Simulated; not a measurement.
# ReP3: from a guess to a relaxed structure, part 3 of 3

The task: take a trial cell of ReP3 to zero force and stress.

DFT PBE, scalar-relativistic, plane waves, PAW. The steps go on from the part before.

## Step 5: Spin check on a coarse mesh

Input file input.yaml:

```yaml
crystal:
  lattice:
    - [0.0, 2.995109852, 2.995109852]
    - [2.995109852, 0.0, 2.995109852]
    - [2.995109852, 2.995109852, 0.0]
  atoms:
    - { symbol: Re, position: [0.0, 0.0, 0.0], spin: 1.0 }
    - { symbol: P, position: [0.5, 0.5, 0.5] }
    - { symbol: P, position: [0.75, 0.75, 0.75] }
    - { symbol: P, position: [0.25, 0.25, 0.25] }
basis:
  ecutwfc: 420
kpoints:
  mp_grid: { grid: [6, 6, 6] }
hamiltonian:
  xc: pbe
scf:
  occupations: { method: gaussian, width: 0.1 }
  lower_state_search: "off"
output:
  forces: true
  stress: true
  eigenvalues: true
  populations: true
magnetization:
  spin_polarized: true
```

Command:

```console
$ dft run input.yaml --threads 1 --pin off --max-ram 2560MiB --backend cpu --events-out ev --progress --plain --runs-dir out
```

The program printed (excerpt; [...] marks lines left out):

```text
[...]
SCF converged after 15 iterations
Magnetization: 0.0000 μB (15.0000 up, 15.0000 down)
Absolute magnetization: 0.0000 μB (∫|ρ↑−ρ↓|, with the PAW one-centre terms)
Spin contamination: 0.0000 ħ² per cell (⟨S²⟩ above its minimum at these occupations)
[...]
  k-point 0 ↑: bands = ["-64.1847", "-26.0875", "-26.0875", "-26.0875", "-0.2999", "8.2344", "9.5987", "9.5987", "9.5987", "10.3206", "12.0641", "12.0641", "12.0641", "13.3387", "13.3387", "16.9681", "16.9681", "16.9681", "19.4595", "19.4595"]
[...]
--- Löwdin populations: 4 sites ---
  site symbol       q [e]    m [muB]
     0     Re     14.6970     0.0000
     1      P      4.8126     0.0000
     2      P      4.9643     0.0000
     3      P      4.9643     0.0000
  spilling = 0.018728 (of n_electrons = 30.000000)
```

Wall time 4.1 s (1 thread of Arm Neoverse V1, shared host); peak memory 0.31 GiB.

Site by site:

| atom | Löwdin electrons |
| --- | --- |
| Re1 | 14.70 |
| P2 | 4.81 |
| P3 | 4.96 |
| P4 | 4.96 |

The Löwdin counts miss 0.56 of the 30 electrons, which the atomic orbitals do not span, so they are no charges.

The same cell is solved with trial moments on Re. The largest site moment that stays is 0.00 μB and the cell's total 0.00 μB. The workflow keeps spin only above 0.25 μB on a site, so the next run goes without spin.

## Step 6: Final relaxation

The end of the coarse run is made exact in the group found at a tolerance of 0.06 Å and reduced to its primitive cell.

Input file input.yaml:

```yaml
crystal:
  lattice:
    - [0.0, 2.995109852, 2.995109852]
    - [2.995109852, 0.0, 2.995109852]
    - [2.995109852, 2.995109852, 0.0]
  atoms:
    - { symbol: Re, position: [0.0, 0.0, 0.0] }
    - { symbol: P, position: [0.5, 0.5, 0.5] }
    - { symbol: P, position: [0.75, 0.75, 0.75] }
    - { symbol: P, position: [0.25, 0.25, 0.25] }
basis:
  ecutwfc: 420
kpoints:
  mp_grid: { grid: [14, 14, 14] }
hamiltonian:
  xc: pbe
scf:
  occupations: { method: gaussian, width: 0.1 }
output:
  forces: true
  stress: true
  eigenvalues: true
relax:
  adjacent_minimum: "off"
  f_tol: 0.01
  max_steps: 80
  cell: { stress_tol: 0.05 }
```

Command:

```console
$ dft run input.yaml --threads 1 --pin off --max-ram 2560MiB --backend cpu --events-out ev --progress --plain --runs-dir out
```

The program printed:

```text
Warning: RAYON_NUM_THREADS=1 ignored (pool sized by the plan → 1); use --threads N
[... 9 set-up lines as earlier in the session ...]
Crystal: 4 atoms, lattice volume = 53.736 Å³
Basis set: ecut = 420 eV, 1067 PW (Γ), exchange–correlation on 60×60×60 points (8 copies of the dense FFT grid, shifted against one another)
Bands: 19, of which v1, the nominal top of the filled ones, is band 15 counted from 1 (14 counted from 0)
[... 1 set-up line as earlier in the session ...]
Space group: Fm-3m (ITA 225), of the structure as read, at distance tolerance 3.8e-5 Å
k-points: 104 of 2744
[... 8 set-up lines as earlier in the session ...]
SCF iter   1: F=—  HF=-13133.368183 eV  |F-HF|=—  |Δ(HF+E_count)|=         —  Δρ=6.89e-3  dr2=3.76e-2  ethr=1.77e-3  ⟨swp⟩=5.1  Hψ=9785  notcnv=0
preconditioner: auto → Kerker (q_TF=auto, 2.476 Å⁻¹)  [metal: Δε(μ)=0.035 eV  Ē_g=7.731 eV  σ=0.100 eV  W_gap=0.20  n_scr=14 (ndim 8)  ℏωp=23.8 eV  f_vac=0.000  D(μ)=0.91/eV (n_scr^D=0)]
SCF iter   2: F=—  HF=-13133.363128 eV  |F-HF|=—  |Δ(HF+E_count)|=   5.06e-3  Δρ=3.68e-3  dr2=1.04e-2  ethr=1.25e-4  ⟨swp⟩=1.0  Hψ=2808  notcnv=0
SCF iter   3: F=—  HF=-13133.361178 eV  |F-HF|=—  |Δ(HF+E_count)|=   1.95e-3  Δρ=4.64e-4  dr2=1.18e-4  ethr=3.45e-5  ⟨swp⟩=2.0  Hψ=2768  notcnv=0
SCF iter   4: F=—  HF=-13133.361157 eV  |F-HF|=—  |Δ(HF+E_count)|=   2.13e-5  Δρ=7.63e-5  dr2=2.71e-6  ethr=3.94e-7  ⟨swp⟩=2.1  Hψ=3044  notcnv=0
SCF iter   5: F=—  HF=-13133.361163 eV  |F-HF|=—  |Δ(HF+E_count)|=   6.35e-6  Δρ=2.09e-5  dr2=1.47e-7  ethr=9.04e-9  ⟨swp⟩=2.4  Hψ=2922  notcnv=0
SCF iter   6: F=-13133.361163 eV  HF=-13133.361163 eV  |F-HF|=3.04e-9  |Δ(HF+E_count)|=   5.75e-9  Δρ=2.79e-6  dr2=5.08e-9  ethr=3.33e-10  ⟨swp⟩=5.0  Hψ=7654  notcnv=0
SCF 1 converged in 6 iterations: F = -13133.361163 eV  dr2 = 5.08e-9
relax step   1: F+E_penalty+E_count = -13133.36116349 eV  Δ(F+E_penalty+E_count) = +0.000e0 eV  max|allowed force component| = 9.252e-18 eV/Å  Δτ_max = 0.0000 Å  P = +1.028 GPa  Ω = 53.736 Å³  (6 SCF iters, dr2 threshold 1.00e-7 eV, accepted)
Crystal: 4 atoms, lattice volume = 54.076 Å³
[... 2 set-up lines as earlier in the session ...]
iter 1 solved again at ethr=1.36e-7 eV; its pass at ethr=3.10e-3 eV (dr2=4.09e-5 eV) is discarded
SCF iter   1: F=—  HF=-13133.361936 eV  |F-HF|=—  |Δ(HF+E_count)|=         —  Δρ=2.37e-4  dr2=4.21e-5  ethr=1.36e-7  ⟨swp⟩=2.0  Hψ=11051  notcnv=0
preconditioner: auto → Kerker (q_TF=auto, 2.473 Å⁻¹)  [metal: Δε(μ)=0.010 eV  Ē_g=7.665 eV  σ=0.100 eV  W_gap=0.06  n_scr=14 (ndim 8)  ℏωp=23.7 eV  f_vac=0.000  D(μ)=1.02/eV (n_scr^D=8)]
SCF iter   2: F=—  HF=-13133.361935 eV  |F-HF|=—  |Δ(HF+E_count)|=   7.19e-7  Δρ=1.45e-4  dr2=1.54e-5  ethr=1.36e-7  ⟨swp⟩=1.0  Hψ=1976  notcnv=0
iter 3 did not close the SCF: its close was put off for the readings that it lacked (scf_convergence_deferred on its scf_iter line)
SCF iter   3: F=-13133.361932 eV  HF=-13133.361932 eV  |F-HF|=1.52e-8  |Δ(HF+E_count)|=   3.18e-6  Δρ=1.32e-5  dr2=6.02e-8  ethr=5.14e-8  ⟨swp⟩=2.5  Hψ=2906  notcnv=0
iter 4 did not close the SCF: its close was put off for the readings that it lacked (scf_convergence_deferred on its scf_iter line)
SCF iter   4: F=-13133.361932 eV  HF=-13133.361932 eV  |F-HF|=1.24e-10  |Δ(HF+E_count)|=   6.43e-9  Δρ=1.86e-6  dr2=9.72e-10  ethr=2.01e-10  ⟨swp⟩=2.5  Hψ=3233  notcnv=0
iter 5 did not close the SCF: its close was put off for the readings that it lacked (scf_convergence_deferred on its scf_iter line)
SCF iter   5: F=-13133.361932 eV  HF=-13133.361932 eV  |F-HF|=7.28e-12  |Δ(HF+E_count)|=  2.35e-10  Δρ=4.28e-7  dr2=6.49e-11  ethr=3.24e-12  ⟨swp⟩=2.2  Hψ=3540  notcnv=0
SCF iter   6: F=-13133.361932 eV  HF=-13133.361932 eV  |F-HF|=1.82e-12  |Δ(HF+E_count)|=  3.64e-12  Δρ=4.62e-8  dr2=9.98e-13  ethr=1.00e-12  ⟨swp⟩=1.0  Hψ=4368  notcnv=0
SCF 2 converged in 6 iterations: F = -13133.361932 eV  dr2 = 9.98e-13
relax step   2: F+E_penalty+E_count = -13133.36193182 eV  Δ(F+E_penalty+E_count) = -7.683e-4 eV  max|allowed force component| = 1.793e-16 eV/Å  Δτ_max = 0.0000 Å  P = -0.168 GPa  Ω = 54.076 Å³  energy of the carried Pulay correction = -1.362e-4 eV  (6 SCF iters, dr2 threshold 4.00e-7 eV, accepted)
Crystal: 4 atoms, lattice volume = 54.028 Å³
iter 1 solved again at ethr=2.50e-9 eV; its pass at ethr=3.10e-3 eV (dr2=7.51e-7 eV) is discarded
SCF iter   1: F=—  HF=-13133.361972 eV  |F-HF|=—  |Δ(HF+E_count)|=         —  Δρ=3.33e-5  dr2=8.21e-7  ethr=2.50e-9  ⟨swp⟩=2.0  Hψ=10962  notcnv=0
preconditioner: auto → Kerker (q_TF=auto, 2.473 Å⁻¹)  [metal: Δε(μ)=0.010 eV  Ē_g=7.671 eV  σ=0.100 eV  W_gap=0.06  n_scr=14 (ndim 8)  ℏωp=23.7 eV  f_vac=0.000  D(μ)=1.02/eV (n_scr^D=8)]
SCF iter   2: F=—  HF=-13133.361976 eV  |F-HF|=—  |Δ(HF+E_count)|=   4.86e-6  Δρ=2.03e-5  dr2=3.00e-7  ethr=2.50e-9  ⟨swp⟩=1.0  Hψ=1976  notcnv=0
iter 3 did not close the SCF: its close was put off for the readings that it lacked (scf_convergence_deferred on its scf_iter line)
SCF iter   3: F=-13133.361976 eV  HF=-13133.361976 eV  |F-HF|=3.26e-10  |Δ(HF+E_count)|=   6.22e-8  Δρ=1.84e-6  dr2=1.22e-9  ethr=9.99e-10  ⟨swp⟩=2.5  Hψ=2917  notcnv=0
iter 4 did not close the SCF: its close was put off for the readings that it lacked (scf_convergence_deferred on its scf_iter line)
SCF iter   4: F=-13133.361976 eV  HF=-13133.361976 eV  |F-HF|=1.82e-12  |Δ(HF+E_count)|=  1.47e-10  Δρ=2.72e-7  dr2=1.91e-11  ethr=4.06e-12  ⟨swp⟩=2.3  Hψ=3193  notcnv=0
iter 5 did not close the SCF: its close was put off for the readings that it lacked (scf_convergence_deferred on its scf_iter line)
SCF iter   5: F=-13133.361976 eV  HF=-13133.361976 eV  |F-HF|=1.82e-12  |Δ(HF+E_count)|=  9.09e-12  Δρ=5.87e-8  dr2=1.32e-12  ethr=1.00e-12  ⟨swp⟩=1.0  Hψ=1976  notcnv=0
iter 6 did not close the SCF: its close was put off for the readings that it lacked (scf_convergence_deferred on its scf_iter line)
SCF iter   6: F=-13133.361976 eV  HF=-13133.361976 eV  |F-HF|=3.64e-12  |Δ(HF+E_count)|=  7.28e-12  Δρ=8.55e-9  dr2=4.13e-14  ethr=1.00e-12  ⟨swp⟩=1.0  Hψ=1976  notcnv=0
SCF iter   7: F=-13133.361976 eV  HF=-13133.361976 eV  |F-HF|=3.64e-12  |Δ(HF+E_count)|=    0.00e0  Δρ=1.45e-9  dr2=1.68e-15  ethr=1.00e-12  ⟨swp⟩=1.0  Hψ=4368  notcnv=0
SCF 3 converged in 7 iterations: F = -13133.361976 eV  dr2 = 1.68e-15
relax step   3: F+E_penalty+E_count = -13133.36197643 eV  Δ(F+E_penalty+E_count) = -4.461e-5 eV  max|allowed force component| = 1.839e-16 eV/Å  Δτ_max = 0.0000 Å  P = -0.002 GPa  Ω = 54.028 Å³  energy of the carried Pulay correction = -1.170e-4 eV  (7 SCF iters, accepted)
[... 1 set-up line as earlier in the session ...]
iter 1 solved again at ethr=5.56e-8 eV; its pass at ethr=3.10e-3 eV (dr2=1.67e-5 eV) is discarded
SCF iter   1: F=—  HF=-13133.362094 eV  |F-HF|=—  |Δ(HF+E_count)|=         —  Δρ=1.18e-5  dr2=1.00e-8  ethr=5.56e-8  ⟨swp⟩=3.0  Hψ=15421  notcnv=0
SCF iter   2: F=—  HF=-13133.362098 eV  |F-HF|=—  |Δ(HF+E_count)|=   3.89e-6  Δρ=6.11e-6  dr2=2.61e-9  ethr=3.35e-11  ⟨swp⟩=2.0  Hψ=3453  notcnv=0
iter 3 did not close the SCF: its close was put off for the readings that it lacked (scf_convergence_deferred on its scf_iter line)
SCF iter   3: F=-13133.362098 eV  HF=-13133.362098 eV  |F-HF|=5.46e-12  |Δ(HF+E_count)|=   2.02e-9  Δρ=3.47e-7  dr2=1.89e-11  ethr=8.70e-12  ⟨swp⟩=2.4  Hψ=3419  notcnv=0
iter 4 did not close the SCF: its close was put off for the readings that it lacked (scf_convergence_deferred on its scf_iter line)
SCF iter   4: F=-13133.362098 eV  HF=-13133.362098 eV  |F-HF|=0.00e0  |Δ(HF+E_count)|=  7.28e-12  Δρ=6.89e-8  dr2=2.89e-12  ethr=1.00e-12  ⟨swp⟩=1.0  Hψ=1976  notcnv=0
iter 5 did not close the SCF: its close was put off for the readings that it lacked (scf_convergence_deferred on its scf_iter line)
SCF iter   5: F=-13133.362098 eV  HF=-13133.362098 eV  |F-HF|=7.28e-12  |Δ(HF+E_count)|=  5.46e-12  Δρ=1.57e-8  dr2=1.87e-13  ethr=1.00e-12  ⟨swp⟩=1.0  Hψ=1976  notcnv=0
iter 6 did not close the SCF: its close was put off for the readings that it lacked (scf_convergence_deferred on its scf_iter line)
SCF iter   6: F=-13133.362098 eV  HF=-13133.362098 eV  |F-HF|=3.64e-12  |Δ(HF+E_count)|=  5.46e-12  Δρ=1.53e-9  dr2=9.90e-16  ethr=1.00e-12  ⟨swp⟩=1.0  Hψ=1976  notcnv=0
SCF iter   7: F=-13133.362098 eV  HF=-13133.362098 eV  |F-HF|=0.00e0  |Δ(HF+E_count)|=    0.00e0  Δρ=2.35e-10  dr2=2.29e-17  ethr=1.00e-12  ⟨swp⟩=1.0  Hψ=4368  notcnv=0
SCF 4 converged in 7 iterations: F = -13133.362098 eV  dr2 = 2.29e-17
relax step   4: F+E_penalty+E_count = -13133.36209755 eV  Δ(F+E_penalty+E_count) = -1.211e-4 eV  max|allowed force component| = 1.758e-16 eV/Å  Δτ_max = 0.0000 Å  P = +0.001 GPa  Ω = 54.028 Å³  stress off target by 5.65e-4 GPa  SCF on the basis re-selected at this cell (its energy is not comparable with the rows above)  (7 SCF iters)
basis re-selected at this cell: Δ(F+E_penalty+E_count) = -1.211e-4 eV, ΔP = +0.002 GPa vs the last step (what re-selecting the basis moved, of the pressure what is left beyond the Pulay correction that the steps carried, after the strain that the cell walked since its last selection, with what the two solves' SCF thresholds leave and, on support functions, any second-order correction that the steps lacked; it is no measure of the basis error at this ecutwfc). This SCF's stress stands 5.65e-4 GPa from its target on what of the cell is left free (relax.cell.stress_tol is 5.00e-2 GPa) and its largest allowed force component is 1.76e-16 eV/Å (relax.f_tol is 1.00e-2 eV/Å): within both
SCF converged after 7 iterations
Free energy (F): -13133.362098 eV
Harris-Foulkes:  -13133.362098 eV  (|F-HF|=0.00e0)
Internal energy: -13133.357017 eV  (E = F + TS)
E sigma→0 (E₀):  -13133.359557 eV
Entropy (-TS):   -0.005081 eV (-1.270 meV/atom)
Fermi energy:    15.863528 eV
--- Per-component energies (eV) ---
  E_band       = -62.322219
  E_kinetic    = 754.954288
  E_local      = -1256.942754  (includes V_loc(G=0)·N_el)
  E_nonlocal   = 149.717596
  E_hartree    = 472.337678
  E_xc         = -590.183805
  E_vxc        = -489.267097  (∫ρ·V_xc dr)
  E_paw        = -10366.680884  (= ΣΔE_a)
  E_vpaw       = -165.459541  (= ΣTr[D̂ρ^β])
  E_aug_tail   = -0.000067  (compensation charges beyond the density's cutoff)
  E_ewald      = -2296.559069
  E_smearing   = -0.005081  (= −TS)
  E_closure    = -0.000000  (closes the sum)
  Σ components = -13133.362098   (vs F -13133.362098, Δ=0.00e0)
--- Forces (eV/Å), atoms counted from 1 ---
  atom   1  Re    -0.00000000     0.00000000     0.00000000
  atom   2  P      0.00000000    -0.00000000    -0.00000000
  atom   3  P     -0.00000000    -0.00000000    -0.00000000
  atom   4  P      0.00000000     0.00000000     0.00000000
  max |Σ_I F_I| component: 1.50e-29 eV/Å
--- Stress (GPa, compression-positive) ---
        0.000565       0.000000       0.000000
        0.000000       0.000565      -0.000000
       -0.000000      -0.000000       0.000565
  P = ⅓ Tr σ = 0.0006 GPa (0.006 kbar)
--- Band table (eV; the first three rows and the last of 104) ---
  k-point 0: bands = ["-64.2305", "-26.1350", "-26.1350", "-26.1350", "-0.3584", "8.1226", "9.5426", "9.5426", "9.5426", "10.1691", "11.9631", "11.9631", "11.9631", "13.2828", "13.2828", "16.8607", "16.8607", "16.8607", "19.3607"]
  k-point 1: bands = ["-64.2305", "-26.1355", "-26.1351", "-26.1351", "-0.2948", "7.7126", "9.5438", "9.5438", "9.5948", "10.1124", "11.7789", "11.7789", "12.5718", "13.5924", "13.5924", "16.2926", "16.7193", "16.7193", "19.4448"]
  k-point 2: bands = ["-64.2305", "-26.1374", "-26.1353", "-26.1353", "-0.1053", "6.9336", "8.9989", "9.5283", "9.5283", "10.8827", "11.5168", "11.5168", "13.7183", "14.2336", "14.2336", "15.2645", "16.3537", "16.3537", "19.6559"]
  k-point 103: bands = ["-64.2304", "-26.1447", "-26.1429", "-26.1400", "3.4488", "3.8771", "4.2070", "7.2871", "10.5531", "11.5502", "13.0708", "13.2985", "14.0990", "15.3535", "16.3463", "16.5036", "17.2044", "17.9166", "19.8799"]
--- Relaxed structure (3 steps of the walk, 3 accepted, 1 SCFs on fresh bases) ---
  F+E_penalty+E_count = -13133.36209755 eV   max|allowed force component| = 1.758e-16 eV/Å   (the final SCF, on the basis selected at the relaxed cell)
  cell:  # Å, volume = 54.0282 Å³
    - [1.7833802115134561e-34, 3.0005223694131455, 3.0005223694131455]
    - [3.0005223694131455, 7.006136545231436e-35, 3.0005223694131455]
    - [3.0005223694131455, 3.0005223694131455, 2.7387624676813793e-34]
  atoms:
    - { symbol: Re, position: [-5.926838380022677e-35, 5.708101099177764e-35, 4.247061653917008e-35] }
    - { symbol: P, position: [0.49999999999999994, 0.49999999999999994, 0.49999999999999994] }
    - { symbol: P, position: [0.75, 0.75, 0.75] }
    - { symbol: P, position: [0.24999999999999997, 0.24999999999999997, 0.24999999999999997] }
```

Run time: 23 s. Hardware: 1 thread of Arm Neoverse V1, shared host; peak memory 0.39 GiB.

Relaxation path:

| step | energy from step 1 (eV/cell) | largest force component (eV/Å) | pressure (GPa) | volume (Å³) |
| --- | --- | --- | --- | --- |
| 1 | 0.0000 | 0.0000 | 1.03 | 53.74 |
| 2 | -0.0008 | 0.0000 | -0.17 | 54.08 |
| 3 | -0.0008 | 0.0000 | 0.00 | 54.03 |
| 4 | -0.0009 | 0.0000 | 0.00 | 54.03 |

Step 1 is the start. Step 4 repeats the geometry before it on a plane-wave basis chosen anew for that cell, so its energy need not be comparable with the rows above.

Lengths and angles in the start's conventional setting:

|  | before | after | change |
| --- | --- | --- | --- |
| a (Å) | 5.990 | 6.001 | +0.2 % |
| b (Å) | 5.990 | 6.001 | +0.2 % |
| c (Å) | 5.990 | 6.001 | +0.2 % |
| volume (Å³/atom) | 13.43 | 13.51 | +0.5 % |
| shortest distance (Å) | 2.594 | 2.599 | +0.2 % |
| space group (0.01 Å) | Fm-3m | Fm-3m | same |

Forces and stress were held to the start's 48 operations: a distortion of lower symmetry was not tested.

## Step 7: What came out

This closing draws on all 3 parts. Changes of volume or cell count from the first structure of part 1.

| quantity | value |
| --- | --- |
| symmetry at the end (tolerance 0.05 Å) | space group Fm-3m (No. 225) |
| conventional cell | a = 6.001 Å, b = 6.001 Å, c = 6.001 Å, α = 90.00°, β = 90.00°, γ = 90.00° |
| volume | 13.51 Å³/atom |
| energy over the elements, black P | +0.43 eV/atom |
| gap on the mesh | none (metal) |

**Reading.** The space group Fm-3m (No. 225) is kept, and the volume per atom shrinks by 30.6 % from the first guess. The formation energy is positive, so the separate elements lie lower. No finished test with a distortion of lower symmetry is shown, so the end may be a saddle point. Spin-orbit coupling is left out for Re. Other magnetic orders were not searched.
